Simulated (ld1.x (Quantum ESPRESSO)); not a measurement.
# A TM potential for curium, from input to tests

Do these settings give a usable potential? It is generated, then checked for transferability, scattering, ghosts and hardness.

Program: ld1.x (Quantum ESPRESSO) 7.5. Reference atom: PBE, scalar-relativistic, spherical and spin-unpolarised. All values are calculated.

**1. Settings**

The settings as typed:

```json
{"element": "curium (Cm, Z = 96)", "type": "norm-conserving Troullier–Martins (Kleinman–Bylander form)", "frozen core": "[Rn]", "valence charge": "10", "reference configuration": "5f7 6d1 7s1.5 7p0 (charge +0.5)", "partial waves": "7p (bound, empty): rc 3.00 bohr; 6d (bound): rc 3.70 bohr; 5f (bound): rc 0.95 bohr; 7s (bound): rc 2.40 bohr", "local potential": "the s channel", "core correction": "a·sin(br)/r model core, default radius (core density twice the valence density)"}
```

The nodes and maxima of the atom's own shells, from an earlier all-electron run, set the scale for the radii.

All-electron outer shells of the reference configuration (PBE, scalar-relativistic, ld1.x):

```
shell  level (eV)  outermost node (bohr)  outermost maximum (bohr)
   6s      -59.12                   0.72                      1.23
   6p      -29.02                   0.82                      1.49
   5f       -9.86                   0.40                      0.91
   7s       -7.12                   1.60                      3.19
   6d       -4.79                   0.98                      2.22
   7p       -3.19                   2.05                      4.47
```

**2. Generating the potential**

The input, Cm.in:

```
 &input
   title='Cm', zed=96., rel=1, dft='PBE', iswitch=3,
   config='[Rn] 5f7 6d1 7s1.5 7p0',
   nld=4, rlderiv=4.00, eminld=-3.0, emaxld=5.0, deld=0.02
 /
 &inputp
   pseudotype=2, tm=.true., lloc=0,
   nlcc=.true.,
   file_pseudopw='Cm.UPF', file_wfcaegen='ae.wfc', file_wfcncgen='nc.wfc', file_beta='beta', file_chi='chi'
 /
4
7P  2  1   0.00   0.00  3.00  3.00  0.0
6D  3  2   1.00   0.00  3.70  3.70  0.0
5F  4  3   7.00   0.00  0.95  0.95  0.0
7S  1  0   1.50   0.00  2.40  2.40  0.0
 &test
   configts(1)='5f7 6d1 7s1.5 7p0'
 /
```

Started as:

```sh
$ ld1.x < Cm.in > Cm.out
```

Output in Cm.out (without the banner and most projector matrices):

```text
     Program LD1 v.7.5
     --------------------------- All-electron run ----------------------------

     Cm
     scalar relativistic calculation

     atomic number is 96.00
     dft =PBE   lsd =0 sic =0 latt =0  beta=0.20 tr2=1.0E-14
     Exchange-correlation= PBE
                           (   1   4   3   4   0   0   0)
     mesh =1295 r(mesh) = 100.54967 a.u. xmin = -7.00 dx = 0.01250
     1 Ry =  13.60569312 eV, c = 137.03599908

     n l     nl                  e(Ry)          e(Ha)          e(eV)
     1 0     1S 1( 2.00)     -9480.5109     -4740.2554   -128988.9216
     2 0     2S 1( 2.00)     -1802.4165      -901.2083    -24523.1259
     2 1     2P 1( 6.00)     -1471.9984      -735.9992    -20027.5589
     3 0     3S 1( 2.00)      -461.6628      -230.8314     -6281.2426
     3 1     3P 1( 6.00)      -370.9596      -185.4798     -5047.1631
     4 0     4S 1( 2.00)      -120.9348       -60.4674     -1645.4023
     4 1     4P 1( 6.00)       -91.3883       -45.6942     -1243.4015
     3 2     3D 1(10.00)      -297.8902      -148.9451     -4053.0021
     5 0     5S 1( 2.00)       -27.7369       -13.8685      -377.3799
     5 1     5P 1( 6.00)       -18.4150        -9.2075      -250.5491
     4 2     4D 1(10.00)       -63.5976       -31.7988      -865.2898
     6 0     6S 1( 2.00)        -4.3450        -2.1725       -59.1170
     5 2     5D 1(10.00)        -9.1212        -4.5606      -124.1004
     4 3     4F 1(14.00)       -34.7921       -17.3961      -473.3709
     6 1     6P 1( 6.00)        -2.1326        -1.0663       -29.0156
     5 3     5F 1( 7.00)        -0.7244        -0.3622        -9.8564
     6 2     6D 1( 1.00)        -0.3522        -0.1761        -4.7914
     7 0     7S 1( 1.50)        -0.5230        -0.2615        -7.1158
     7 1     7P 1( 0.00)        -0.2347        -0.1173        -3.1926

     final scf error:  6.4E-15 reached in  28 iterations

     Etot =  -62451.104406 Ry,  -31225.552203 Ha, -849690.561736 eV

     Ekin =   75031.602170 Ry,   37515.801085 Ha, 1020856.953656 eV
     Encl = -159505.409467 Ry,  -79752.704734 Ha,-2170181.652670 eV
     Eh   =   23042.557310 Ry,   11521.278655 Ha,  313509.963526 eV
     Exc  =   -1019.854419 Ry,    -509.927209 Ha,  -13875.826248 eV

     normalization and overlap integrals

     s(1S/1S) =  1.000000  <r> =   0.0128  <r2> =    0.0002  r(max) =   0.0075
     s(2S/2S) =  1.000000  <r> =   0.0536  <r2> =    0.0034  r(max) =   0.0450
     s(2P/2P) =  1.000000  <r> =   0.0506  <r2> =    0.0031  r(max) =   0.0392
     s(3S/3S) =  1.000000  <r> =   0.1385  <r2> =    0.0220  r(max) =   0.1285
     s(3P/3P) =  1.000000  <r> =   0.1439  <r2> =    0.0240  r(max) =   0.1318
     s(4S/4S) =  1.000000  <r> =   0.2986  <r2> =    0.1006  r(max) =   0.2860
     s(4P/4P) =  1.000000  <r> =   0.3237  <r2> =    0.1189  r(max) =   0.3082
     s(3D/3D) =  1.000000  <r> =   0.1312  <r2> =    0.0201  r(max) =   0.1079
     s(5S/5S) =  1.000000  <r> =   0.6128  <r2> =    0.4196  r(max) =   0.5831
     s(5P/5P) =  1.000000  <r> =   0.6923  <r2> =    0.5377  r(max) =   0.6526
     s(4D/4D) =  1.000000  <r> =   0.3351  <r2> =    0.1291  r(max) =   0.3082
     s(6S/6S) =  1.000000  <r> =   1.3434  <r2> =    2.0164  r(max) =   1.2345
     s(5D/5D) =  1.000000  <r> =   0.8043  <r2> =    0.7343  r(max) =   0.7303
     s(4F/4F) =  1.000000  <r> =   0.3275  <r2> =    0.1250  r(max) =   0.2653
     s(6P/6P) =  1.000000  <r> =   1.6805  <r2> =    3.1830  r(max) =   1.4891
     s(5F/5F) =  1.000000  <r> =   1.2281  <r2> =    1.8624  r(max) =   0.9145
     s(6D/6D) =  1.000000  <r> =   2.9821  <r2> =   10.6179  r(max) =   2.2214
     s(7S/7S) =  1.000000  <r> =   3.6731  <r2> =   15.2026  r(max) =   3.1920
     s(7P/7P) =  1.000000  <r> =   5.2747  <r2> =   31.5049  r(max) =   4.4734

     ------------------------ End of All-electron run ------------------------

     --------------------- Generating NC pseudopotential ---------------------

      Generating local pot.: lloc=0, matching radius rcloc =   2.4000

      Computing core charge for nlcc:

       r > 2.04 : true rho core
       r < 2.04 : rho core = a sin(br)/r    a=   3.40  b=   1.29

      Integrated core pseudo-charge :   7.22

      Wfc   7P  rcut= 3.036  Using Troullier-Martins method

      Wfc   6D  rcut= 3.709  Using Troullier-Martins method

      Wfc   5F  rcut= 0.961  Using Troullier-Martins method

     ------------------- End of pseudopotential generation -------------------

     [... the all-electron block is printed once more ...]


     Computing logarithmic derivative in   4.02257
     Computing logarithmic derivative in   4.02257
     Computing the partial wave expansion
       no projector for channel:   0
     R is outside the sphere for l=    1 j= 0.00
     R is outside the sphere for l=    2 j= 0.00
     R is outside the sphere for l=    3 j= 0.00

     ---------------------- Testing the pseudopotential ----------------------

     Cm
     scalar relativistic calculation

     atomic number is 96.00   valence charge is 10.00
     dft =PBE   lsd =0 sic =0 latt =0  beta=0.20 tr2=1.0E-14
     mesh =1295 r(mesh) = 100.54967 xmin = -7.00 dx = 0.01250

     n l     nl             e AE (Ry)        e PS (Ry)    De AE-PS (Ry)
     4 3     5F   1( 7.00)       -0.72443       -0.72404       -0.00039
     3 2     6D   1( 1.00)       -0.35216       -0.35216        0.00000
     1 0     7S   1( 1.50)       -0.52300       -0.52300       -0.00000
     2 1     7P   1( 0.00)       -0.23465       -0.23465       -0.00000

     eps = 7.1E-15  iter = 21

     Etot =  -62451.104406 Ry,  -31225.552203 Ha, -849690.561736 eV
     Etotps =   -60.782002 Ry,     -30.391001 Ha,    -826.981270 eV

     Ekin =     109.841754 Ry,      54.920877 Ha,    1494.473197 eV
     Encl =     -91.231168 Ry,     -45.615584 Ha,   -1241.263278 eV
     Ehrt =      49.868460 Ry,      24.934230 Ha,     678.494958 eV
     Ecxc =     -18.404217 Ry,      -9.202108 Ha,    -250.402124 eV
     (Ecc =      -6.303019 Ry,      -3.151510 Ha,     -85.756944 eV)
     Epseu=    -110.856831 Ry,     -55.428415 Ha,   -1508.284023 eV

     ---------------------- End of pseudopotential test ----------------------
```

Wall time 3.7 s (1 thread of Neoverse-V1, shared host). (Generation and the later configuration tests together.)

Partial waves on a coarse radial grid (AE all-electron, PS pseudo):

| r (bohr) | 6d AE | 6d PS |
| --- | --- | --- |
| 0.185 | 0.1004 | 0.0019 |
| 0.370 | 0.0305 | 0.0147 |
| 0.555 | -0.2423 | 0.0468 |
| 0.740 | -0.2340 | 0.1020 |
| 0.925 | -0.0596 | 0.1786 |
| 1.110 | 0.1450 | 0.2700 |
| 1.295 | 0.3197 | 0.3659 |
| 1.480 | 0.4491 | 0.4553 |
| 1.665 | 0.5360 | 0.5294 |
| 1.850 | 0.5881 | 0.5826 |
| 2.035 | 0.6142 | 0.6137 |
| 2.220 | 0.6214 | 0.6249 |
| 2.405 | 0.6155 | 0.6204 |
| 2.590 | 0.6007 | 0.6050 |
| 2.775 | 0.5800 | 0.5828 |
| 2.960 | 0.5557 | 0.5570 |
| 3.145 | 0.5290 | 0.5295 |
| 3.330 | 0.5012 | 0.5013 |
| 3.515 | 0.4729 | 0.4729 |
| 3.700 | 0.4445 | 0.4445 |
| 3.885 | 0.4164 | 0.4164 |
| 4.070 | 0.3889 | 0.3889 |
| 4.255 | 0.3623 | 0.3623 |
| 4.440 | 0.3367 | 0.3367 |
| 4.625 | 0.3122 | 0.3122 |
| 4.810 | 0.2890 | 0.2890 |

**3. Testing the new file in other configurations**

The input, Cm.test.in:

```
 &input
   title='Cm', zed=96., rel=1, dft='PBE', iswitch=2,
   config='[Rn] 5f7 6d1 7s1.5 7p0'
 /
 &test
   file_pseudo='Cm.UPF', nconf=8,
   configts(1)='5f7 6d1 7s1.5 7p0',
   configts(2)='5f7 6d1 7s2 7p0',
   configts(3)='5f7 6d1 7s1 7p0',
   configts(4)='5f7 6d1 7s0 7p0',
   configts(5)='5f8 6d0 7s2 7p0',
   configts(6)='5f7 6d2 7s0 7p0',
   configts(7)='5f7 6d1 7s0 7p1',
   configts(8)='5f6 6d2 7s1 7p0'
 /
```

Started as:

```sh
$ ld1.x < Cm.test.in > Cm.test.out
```

Cm.test.out, the pseudopotential blocks, each with the warnings that came before it:

```text
     ---------------------- Testing the pseudopotential ----------------------

     Cm
     scalar relativistic calculation

     atomic number is 96.00   valence charge is 10.00
     dft =PBE   lsd =0 sic =0 latt =0  beta=0.20 tr2=1.0E-14
     mesh =1295 r(mesh) = 100.54967 xmin = -7.00 dx = 0.01250

     n l     nl             e AE (Ry)        e PS (Ry)    De AE-PS (Ry)
     4 3     5F   1( 7.00)       -0.72443       -0.72404       -0.00039
     3 2     6D   1( 1.00)       -0.35216       -0.35216        0.00000
     1 0     7S   1( 1.50)       -0.52300       -0.52300       -0.00000
     2 1     7P   1( 0.00)       -0.23465       -0.23465       -0.00000

     eps = 9.7E-15  iter = 21

     Etot =  -62451.104406 Ry,  -31225.552203 Ha, -849690.561736 eV
     Etotps =   -60.782003 Ry,     -30.391001 Ha,    -826.981274 eV

     Ekin =     109.841754 Ry,      54.920877 Ha,    1494.473193 eV
     Encl =     -91.231168 Ry,     -45.615584 Ha,   -1241.263279 eV
     Ehrt =      49.868460 Ry,      24.934230 Ha,     678.494959 eV
     Ecxc =     -18.404217 Ry,      -9.202108 Ha,    -250.402124 eV
     (Ecc =      -6.303019 Ry,      -3.151510 Ha,     -85.756944 eV)
     Epseu=    -110.856831 Ry,     -55.428415 Ha,   -1508.284023 eV

     ---------------------- End of pseudopotential test ----------------------

     ---------------------- Testing the pseudopotential ----------------------

     Cm
     [...]
     n l     nl             e AE (Ry)        e PS (Ry)    De AE-PS (Ry)
     4 3     5F   1( 7.00)       -0.49976       -0.50081        0.00105
     3 2     6D   1( 1.00)       -0.14747       -0.14762        0.00015
     1 0     7S   1( 2.00)       -0.33269       -0.33273        0.00004
     2 1     7P   1( 0.00)       -0.08176       -0.08190        0.00014

     eps = 3.1E-15  iter = 12

     Etot =  -62451.317564 Ry,  -31225.658782 Ha, -849693.461907 eV
     Etotps =   -60.995293 Ry,     -30.497647 Ha,    -829.883240 eV
     dEtot_ae =      -0.213159 Ry
     dEtot_ps =      -0.213291 Ry,   Delta E=       0.000132 Ry

     [...]
     ---------------------- End of pseudopotential test ----------------------

     ---------------------- Testing the pseudopotential ----------------------

     Cm
     [...]
     n l     nl             e AE (Ry)        e PS (Ry)    De AE-PS (Ry)
     4 3     5F   1( 7.00)       -0.97118       -0.97120        0.00002
     3 2     6D   1( 1.00)       -0.57550       -0.57594        0.00044
     1 0     7S   1( 1.00)       -0.72665       -0.72711        0.00046
     2 1     7P   1( 0.00)       -0.40269       -0.40285        0.00016

     eps = 6.3E-16  iter = 16

     Etot =  -62450.792676 Ry,  -31225.396338 Ha, -849686.320443 eV
     Etotps =   -60.470010 Ry,     -30.235005 Ha,    -822.736397 eV
     dEtot_ae =       0.311729 Ry
     dEtot_ps =       0.311993 Ry,   Delta E=      -0.000263 Ry

     [...]
     ---------------------- End of pseudopotential test ----------------------

     ---------------------- Testing the pseudopotential ----------------------

     Cm
     [...]
     n l     nl             e AE (Ry)        e PS (Ry)    De AE-PS (Ry)
     4 3     5F   1( 7.00)       -1.51824       -1.53348        0.01524  !
     3 2     6D   1( 1.00)       -1.06752       -1.07428        0.00676  !
     1 0     7S   1( 0.00)       -1.16813       -1.17459        0.00646  !
     2 1     7P   1( 0.00)       -0.77348       -0.77808        0.00460

     eps = 2.1E-16  iter =  7

     Etot =  -62449.849555 Ry,  -31224.924777 Ha, -849673.488621 eV
     Etotps =   -59.523727 Ry,     -29.761863 Ha,    -809.861560 eV
     dEtot_ae =       1.254851 Ry
     dEtot_ps =       1.258276 Ry,   Delta E=      -0.003425 Ry

     [...]
     ---------------------- End of pseudopotential test ----------------------

     BEWARE! Errors in PS-KS equations
     ---------------------- Testing the pseudopotential ----------------------

     Cm
     [...]
     n l     nl             e AE (Ry)        e PS (Ry)    De AE-PS (Ry)
     4 3     5F   1( 8.00)       -0.22523       -0.14747       -0.07776  !
     3 2     6D   1( 0.00)       -0.07609       -0.07435       -0.00174
     1 0     7S   1( 2.00)       -0.28706       -0.29217        0.00512  !
     2 1     7P   1( 0.00)       -0.06715       -0.06968        0.00252

     eps = 5.7E-15  iter = 14

     Etot =  -62451.570762 Ry,  -31225.785381 Ha, -849696.906838 eV
     Etotps =   -61.205026 Ry,     -30.602513 Ha,    -832.736802 eV
     dEtot_ae =      -0.466356 Ry
     dEtot_ps =      -0.423023 Ry,   Delta E=      -0.043333 Ry

     [...]
     ---------------------- End of pseudopotential test ----------------------

     BEWARE! Errors in PS-KS equations
     ---------------------- Testing the pseudopotential ----------------------

     Cm
     [...]
     n l     nl             e AE (Ry)        e PS (Ry)    De AE-PS (Ry)
     4 3     5F   1( 7.00)       -0.88214       -0.87361       -0.00853  !
     3 2     6D   1( 2.00)       -0.51963       -0.51804       -0.00159
     1 0     7S   1( 0.00)       -0.68539       -0.68575        0.00036
     2 1     7P   1( 0.00)       -0.37819       -0.37891        0.00073

     eps = 6.5E-15  iter =  8

     Etot =  -62450.634297 Ry,  -31225.317149 Ha, -849684.165587 eV
     Etotps =   -60.310403 Ry,     -30.155201 Ha,    -820.564829 eV
     dEtot_ae =       0.470108 Ry
     dEtot_ps =       0.471600 Ry,   Delta E=      -0.001492 Ry

     [...]
     ---------------------- End of pseudopotential test ----------------------

     ---------------------- Testing the pseudopotential ----------------------

     Cm
     [...]
     n l     nl             e AE (Ry)        e PS (Ry)    De AE-PS (Ry)
     4 3     5F   1( 7.00)       -1.08260       -1.08925        0.00665  !
     3 2     6D   1( 1.00)       -0.66032       -0.66283        0.00251
     1 0     7S   1( 0.00)       -0.79360       -0.79538        0.00178
     2 1     7P   1( 1.00)       -0.45970       -0.45975        0.00005

     eps = 2.3E-15  iter = 10

     Etot =  -62450.463695 Ry,  -31225.231848 Ha, -849681.844425 eV
     Etotps =   -60.139942 Ry,     -30.069971 Ha,    -818.245590 eV
     dEtot_ae =       0.640711 Ry
     dEtot_ps =       0.642061 Ry,   Delta E=      -0.001350 Ry

     [...]
     ---------------------- End of pseudopotential test ----------------------

     Warning: n=4, l=3 expected 0 nodes, found 1
     ---------------------- Testing the pseudopotential ----------------------

     Cm
     [...]
     n l     nl             e AE (Ry)        e PS (Ry)    De AE-PS (Ry)
     4 3     5F   1( 6.00)       -1.26017       -1.32683        0.06666  !
     3 2     6D   1( 2.00)       -0.65856       -0.65720       -0.00136
     1 0     7S   1( 1.00)       -0.77231       -0.78161        0.00930  !
     2 1     7P   1( 0.00)       -0.42345       -0.42037       -0.00308

     eps = 5.7E-15  iter = 12

     Etot =  -62450.291133 Ry,  -31225.145566 Ha, -849679.496592 eV
     Etotps =   -59.934349 Ry,     -29.967175 Ha,    -815.448366 eV
     dEtot_ae =       0.813273 Ry
     dEtot_ps =       0.847653 Ry,   Delta E=      -0.034380 Ry

     [...]
     ---------------------- End of pseudopotential test ----------------------
```

2 tests gave no usable energy difference (5f8 6d0 7s2 7p0; 5f7 6d2 7s0 7p0).

The tests as a table, with energies relative to 5f7 6d1 7s1.5 7p0. A star marks tests that logged a warning. The frozen-core shift comes from a second all-electron run, not shown, with the core orbitals held at their reference shape; it is that run's ΔE less the relaxed one.

| valence configuration | charge | ΔE all-electron (eV) | error AE − PS (meV) | frozen-core shift (meV) |
| --- | --- | --- | --- | --- |
| 5f7 6d1 7s2 7p0 | 0 | -2.900 | +1.8 | -1.0 |
| 5f7 6d1 7s1 7p0 | +1 | 4.241 | -3.6 | +4.3 |
| 5f7 6d1 7s0 7p0 | +2 | 17.073 | -47 | +40 |
| 5f7 6d1 7s0 7p1 | +1 | 8.717 | -18 | +19 |
| 5f6 6d2 7s1 7p0 * | +1 | 11.065 | -468 | n/a |

**4. Scattering by logarithmic derivatives**

Taken from the files of the generation run. The phase is arctan(r·u′/u) with u = r·R, unwrapped, with energies in Ry. A pole is an energy at which the radial function vanishes at the test radius. The pseudo phase is shifted by a multiple of π to meet the all-electron one at the reference energy. Levels narrower than the energy grid can be missing from the poles. The last column is the largest difference on the grid between −1 and +1 Ry.

```tsv
channel	radius (bohr)	reference (Ry)	poles AE	poles PS	window around the reference with phases within 0.05 rad (Ry)	largest difference near zero (rad)
s	4.02	-0.52	0.12, 3.92	0.05, 0.85, 4.78	below 0.2	2.959
p	4.02	-0.23	-2.12, 1.10	0.92, 4.93	-2.0 to 1.2	0.036
d	4.02	-0.35	-0.10, 2.70	-0.10, 2.96	below 0.8	0.071
f	4.02	-0.72	-0.71, 1.74	-0.71, 2.30	below 0.2	0.465
```

Phases (rad) along the scan:

| E (Ry) | s AE | s PS | d AE | d PS |
| --- | --- | --- | --- | --- |
| -3.00 | 1.405 | 1.405 | 1.419 | 1.419 |
| -2.52 | 1.384 | 1.383 | 1.404 | 1.404 |
| -2.04 | 1.350 | 1.349 | 1.381 | 1.381 |
| -1.56 | 1.287 | 1.285 | 1.345 | 1.345 |
| -1.08 | 1.112 | 1.107 | 1.272 | 1.272 |
| -0.60 | -0.413 | -0.415 | 0.909 | 0.910 |
| -0.12 | -1.470 | -1.483 | -1.554 | -1.553 |
| 0.36 | -1.635 | -1.779 | -1.816 | -1.809 |
| 0.84 | -1.751 | -4.710 | -2.267 | -2.196 |
| 1.32 | -1.964 | -4.842 | -4.097 | -3.938 |
| 1.80 | -3.191 | -4.990 | -4.533 | -4.490 |
| 2.28 | -4.378 | -5.540 | -4.653 | -4.625 |
| 2.76 | -4.572 | -7.307 | -4.719 | -4.692 |
| 3.24 | -4.650 | -7.652 | -4.774 | -4.739 |
| 3.72 | -4.697 | -7.755 | -4.840 | -4.784 |
| 4.20 | -4.733 | -7.809 | -4.971 | -4.841 |
| 4.68 | -4.769 | -7.847 | -5.661 | -4.943 |

**5. Cutoff and ghost test in a Bessel basis**

A separate test, outside the generator: the pseudo-atom's Hamiltonian at the reference potential is diagonalised in spherical Bessel functions j_l(qr) that vanish at 20 bohr, with q² up to the cutoff.

All-electron valence levels (Ry): 7p -0.2346, 6d -0.3522, 5f -0.7244, 7s -0.5230. The lowest levels of each channel (Ry) by cutoff; the last column sums, over occupied levels, occupation times the distance from the level at 400 Ry. A positive value at high cutoff is not a bound level.

| cutoff (Ry) | p #1 | p #2 | d #1 | f #1 | s #1 | Σ f·Δε (mRy) |
| --- | --- | --- | --- | --- | --- | --- |
| 8 | -10.8760 | -0.2062 | -0.3394 | 0.0168 | -0.5029 | 5231.0 |
| 15 | -13.9458 | -0.2325 | -0.3522 | 0.0168 | -0.5210 | 5191.0 |
| 25 | -14.1431 | -0.2341 | -0.3522 | 0.0168 | -0.5222 | 5188.9 |
| 40 | -14.4346 | -0.2346 | -0.3522 | 0.0167 | -0.5227 | 5187.3 |
| 55 | -14.5321 | -0.2346 | -0.3522 | 0.0163 | -0.5229 | 5184.5 |
| 70 | -14.5430 | -0.2346 | -0.3522 | -0.0515 | -0.5230 | 4709.5 |
| 100 | -14.5442 | -0.2346 | -0.3522 | -0.5590 | -0.5230 | 1156.9 |
| 140 | -14.5443 | -0.2346 | -0.3522 | -0.6956 | -0.5230 | 200.8 |
| 200 | -14.5445 | -0.2346 | -0.3522 | -0.7233 | -0.5230 | 6.8 |
| 230 | -14.5445 | -0.2346 | -0.3522 | -0.7242 | -0.5230 | 0.9 |
| 300 | -14.5446 | -0.2346 | -0.3522 | -0.7242 | -0.5230 | 0.5 |
| 400 | -14.5446 | -0.2346 | -0.3522 | -0.7243 | -0.5230 | 0.0 |

The sum stays within 10 mRy from 200 Ry and within 1 mRy from 230 Ry. The sum leaves out empty levels, which can need more. Ghost test: ghost state, bound below the all-electron valence or empty levels of the same l: p at -197.9 eV.

**6. What came out**

| quantity | value |
| --- | --- |
| cutoffs for 10 and 1 mRy, occupied levels | 200 Ry and 230 Ry |
| bound ghosts | p at -197.89 eV |
| largest test error (AE − PS) | -468 meV, for 5f6 6d2 7s1 7p0 (one of 3 tests with a warning) (2 tests unsolved) |
| largest phase difference near zero energy, channels read | 2.959 rad |

What this shows: A bound ghost (p) makes it unfit for use: electrons can fall into a state that the atom doesn't have. The worst unpolarised test, 5f6 6d2 7s1 7p0, is off by 468 meV on 11.1 eV; by total energies transferability rates as poor. Of the tests 2 gave no usable energy difference, which is a warning in itself. The potential is very hard: the looser tolerance needs 200 Ry. The slowest occupied level is 5f: taken alone it needs 200 Ry to come within 1 mRy, against 25 Ry for 7s. Near zero energy the largest phase difference among the channels read is 2.96 rad, in the s channel. A step near π is an extra or missing state, not a misfit of shape. The pseudo curves have a pole with no partner nearby in the atom's: s at 0.85 Ry. At positive energy that is a spurious or a displaced resonance.
